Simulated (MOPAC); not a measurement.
# AlSiH3Cl2 (SMILES [SiH3][Al]([Cl])[Cl]): PM3

Aim: the vertical ionisation energy of AlSiH3Cl2 at PM3, from 2 runs. 

Program for the calculation: MOPAC 23.2.5.

5 further runs of the same task are left out: 5 set aside as unsound or not needed.

## 1. The molecule

AlSiH3Cl2: 7 atoms, total charge 0, spin state singlet. SMILES: `[SiH3][Al]([Cl])[Cl]`. The shape was relaxed beforehand at PM3.

Bond lengths: Si1–Al2 2.492 Å, Al2–Cl3 1.943 Å, Al2–Cl4 1.942 Å, Si1–H5 1.490 Å, Si1–H6 1.491 Å, Si1–H7 1.491 Å. Angles: Si1–Al2–Cl3 112.1°, Si1–Al2–Cl4 113.4°, Cl3–Al2–Cl4 134.5°, Al2–Si1–H5 112.4°, Al2–Si1–H6 109.7°, Al2–Si1–H7 109.9°, H5–Si1–H6 108.4°, H5–Si1–H7 108.4°, H6–Si1–H7 108.0°.

## 2. The harmonic vibrations at PM3

The input, run.mop:

```
PM3 FORCE THERMO SINGLET THREADS=1 AUX(PRECISION=6)
frequencies of AlCl2H3Si
[SiH3][Al]([Cl])[Cl]
Si    -0.394054 +1     0.883533 +1    -0.251544 +1
Al     0.566289 +1    -1.339988 +1     0.335272 +1
Cl     2.231671 +1    -1.179440 +1     1.322506 +1
Cl    -0.508343 +1    -2.832155 +1    -0.288079 +1
H     -1.672179 +1     0.767955 +1    -1.008717 +1
H     -0.652810 +1     1.662483 +1     0.993276 +1
H      0.577644 +1     1.652273 +1    -1.081113 +1
```

Started as:

```
$ mopac run.mop
```

run.out:

```text
MOPAC v23.2.5
PM3 CALCULATION RESULTS
[...]
           Empirical Formula: H3 Si Al Cl2  =     7 atoms
      MOLECULAR POINT GROUP   :   Cs
[...]
 DIPOLE           X         Y         Z       TOTAL
 POINT-CHG.     0.080    -0.063    -0.006     0.102
 HYBRID        -1.008     0.061     0.003     1.010
 SUM           -0.928    -0.001    -0.004     0.928
          GRADIENT NORM =   0.05106
[...]
         ENERGY IS NOT MEANINGFULL. ZERO POINT ENERGY PRINTED
[...]
 FREQUENCY           -58.42         Si1 -- H 6         +35.6% (-99.9%)      0.0%
[...]
 FREQUENCY            82.43         Si1 -- Al2         +30.5% (321.1%)      0.0%
[...]
 FREQUENCY           863.56         Si1 -- H 5         +59.6% ( 60.1%)      0.0%
[...]
 FREQUENCY          1889.31         Si1 -- H 7         +49.8% ( 71.4%)     98.2%
[...]
 FREQUENCY          1891.07         Si1 -- H 5         +63.2% ( 80.4%)     99.3%
[...]
 FREQUENCY          1914.17         Si1 -- H 5         +36.6% ( 59.4%)     98.7%
[...]
   TEMP. (K)   PARTITION FUNCTION   H.O.F.    ENTHALPY  HEAT CAPACITY ENTROPY
                                   KCAL/MOL   CAL/MOLE    CAL/K/MOL  CAL/K/MOL
 298.00  VIB.     0.1779D+03                  3080.5789    17.3361    20.6336
         ROT.     0.3902D+06                   888.2803     2.9808    28.5648
         INT.     0.6941D+08                  3968.8592    20.3169    49.1984
         TRA.     0.1416D+28                  1480.4672     4.9680    40.4747
         TOT.                      -50.153    5449.3263    25.2849    89.6731
 200.00  VIB.     0.2929D+02                  1539.9010    13.8528    14.4105
         ROT.     0.2145D+06                   596.1613     2.9808    27.3761
[...]
           FORCE CONSTANT IN CARTESIAN COORDINATES (Millidynes/A)
    ATOM   CHEMICAL       X               Y               Z
   NUMBER   SYMBOL  FORCE CONSTANT  FORCE CONSTANT  FORCE CONSTANT
      1      Si        3.037310        3.153262        3.000496
      2      Al        2.156072        2.414955        0.300729
      3      Cl        0.306046        1.318471        0.036729
      4      Cl        0.329393        1.308434        0.035542
      5       H        0.430469        1.822375        0.254131
      6       H        0.345805        0.675819        1.449609
      7       H        0.345069        0.673637        1.452527
[...]
 * JOB ENDED NORMALLY *
[...]
```

Wall time 0.08 s (1 thread of Arm Neoverse V1, shared host).

## 3. The doublet cation: a single-point energy at PM3

The input, mol.mop:

```
PM3 DOUBLET 1SCF DISP CHARGE=1 AUX(PRECISION=6) THREADS=1


Si    -0.394054 +1     0.883533 +1    -0.251544 +1
Al     0.566289 +1    -1.339988 +1     0.335272 +1
Cl     2.231671 +1    -1.179440 +1     1.322506 +1
Cl    -0.508343 +1    -2.832155 +1    -0.288079 +1
H     -1.672179 +1     0.767955 +1    -1.008717 +1
H     -0.652810 +1     1.662483 +1     0.993276 +1
H      0.577644 +1     1.652273 +1    -1.081113 +1
```

Started as:

```
$ mopac mol.mop
```

mol.out:

```text
MOPAC v23.2.5
PM3 CALCULATION RESULTS
[...]
           Empirical Formula: H3 Si Al Cl2  =     7 atoms
      MOLECULAR POINT GROUP   :   Cs
[...]
     SCF FIELD WAS ACHIEVED
[...]
                              SUM =        155.34446 KCAL/MOL = FINAL HEAT OF FORMATION
          TOTAL ENERGY            =       -794.96603 EV
          ELECTRONIC ENERGY       =      -1732.21607 EV
          CORE-CORE REPULSION     =        937.25004 EV
          COSMO AREA              =        148.61 SQUARE ANGSTROMS
          COSMO VOLUME            =        144.70 CUBIC ANGSTROMS
          IONIZATION POTENTIAL    =         14.374605 EV
          ALPHA SOMO LUMO (EV)    =        -14.375 -7.803
          BETA  SOMO LUMO (EV)    =        -15.594 -8.742
          NO. OF ALPHA ELECTRONS  =         12
          NO. OF BETA  ELECTRONS  =         11
          MOLECULAR WEIGHT        =        128.9967         POINT GROUP:  Cs
[...]
                             CARTESIAN COORDINATES
   1   Si       -0.394054000     0.883533000    -0.251544000
   2   Al        0.566289000    -1.339988000     0.335272000
   3   Cl        2.231671000    -1.179440000     1.322506000
   4   Cl       -0.508343000    -2.832155000    -0.288079000
   5    H       -1.672179000     0.767955000    -1.008717000
   6    H       -0.652810000     1.662483000     0.993276000
   7    H        0.577644000     1.652273000    -1.081113000
           Empirical Formula: H3 Si Al Cl2  =     7 atoms
      MOLECULAR POINT GROUP   :   Cs
[...]
              NET ATOMIC CHARGES AND DIPOLE CONTRIBUTIONS
  ATOM NO.   TYPE          CHARGE      No. of ELECS.   s-Pop       p-Pop
    1         Si           0.819970        3.1800     0.96163     2.21840
    2         Al           0.795202        2.2048     0.54567     1.65913
    3         Cl          -0.147834        7.1478     1.95670     5.19114
    4         Cl          -0.145794        7.1458     1.95664     5.18915
    5          H          -0.108584        1.1086     1.10858
    6          H          -0.106541        1.1065     1.10654
    7          H          -0.106420        1.1064     1.10642
 DIPOLE           X         Y         Z       TOTAL
 POINT-CHG.    -2.073     4.651    -1.275     5.250
 HYBRID         0.109    -0.211     0.066     0.247
 SUM           -1.964     4.441    -1.209     5.004
[...]
                    (S**2)  =    0.771293
[...]
 * JOB ENDED NORMALLY *
[...]
```

It took 0.04 s on 1 thread of Arm Neoverse V1, shared host.

## 4. Results

At PM3:

| quantity | value |
| --- | --- |
| run 2, PM3: heat of formation | -50.2 kcal/mol |
| run 2, PM3: lowest harmonic wavenumber | 58i cm⁻¹ (imaginary) |
| run 2, PM3: highest harmonic wavenumber | 1914 cm⁻¹ |
| doublet cation: total energy | -29.21446 Eh |
| doublet cation: HOMO energy (over α and β) | -14.38 eV |
| doublet cation: LUMO energy (over α and β) | -8.74 eV |
| doublet cation: heat of formation | 155.3 kcal/mol |
| doublet cation: ⟨S²⟩ | 0.771 |
| vertical ionisation energy (to the doublet cation) | 8.911 eV |

**Reading.** Removing an electron at fixed nuclei costs 8.91 eV (860 kJ/mol). 1 mode is imaginary (lowest 58i cm⁻¹): a first-order saddle point.
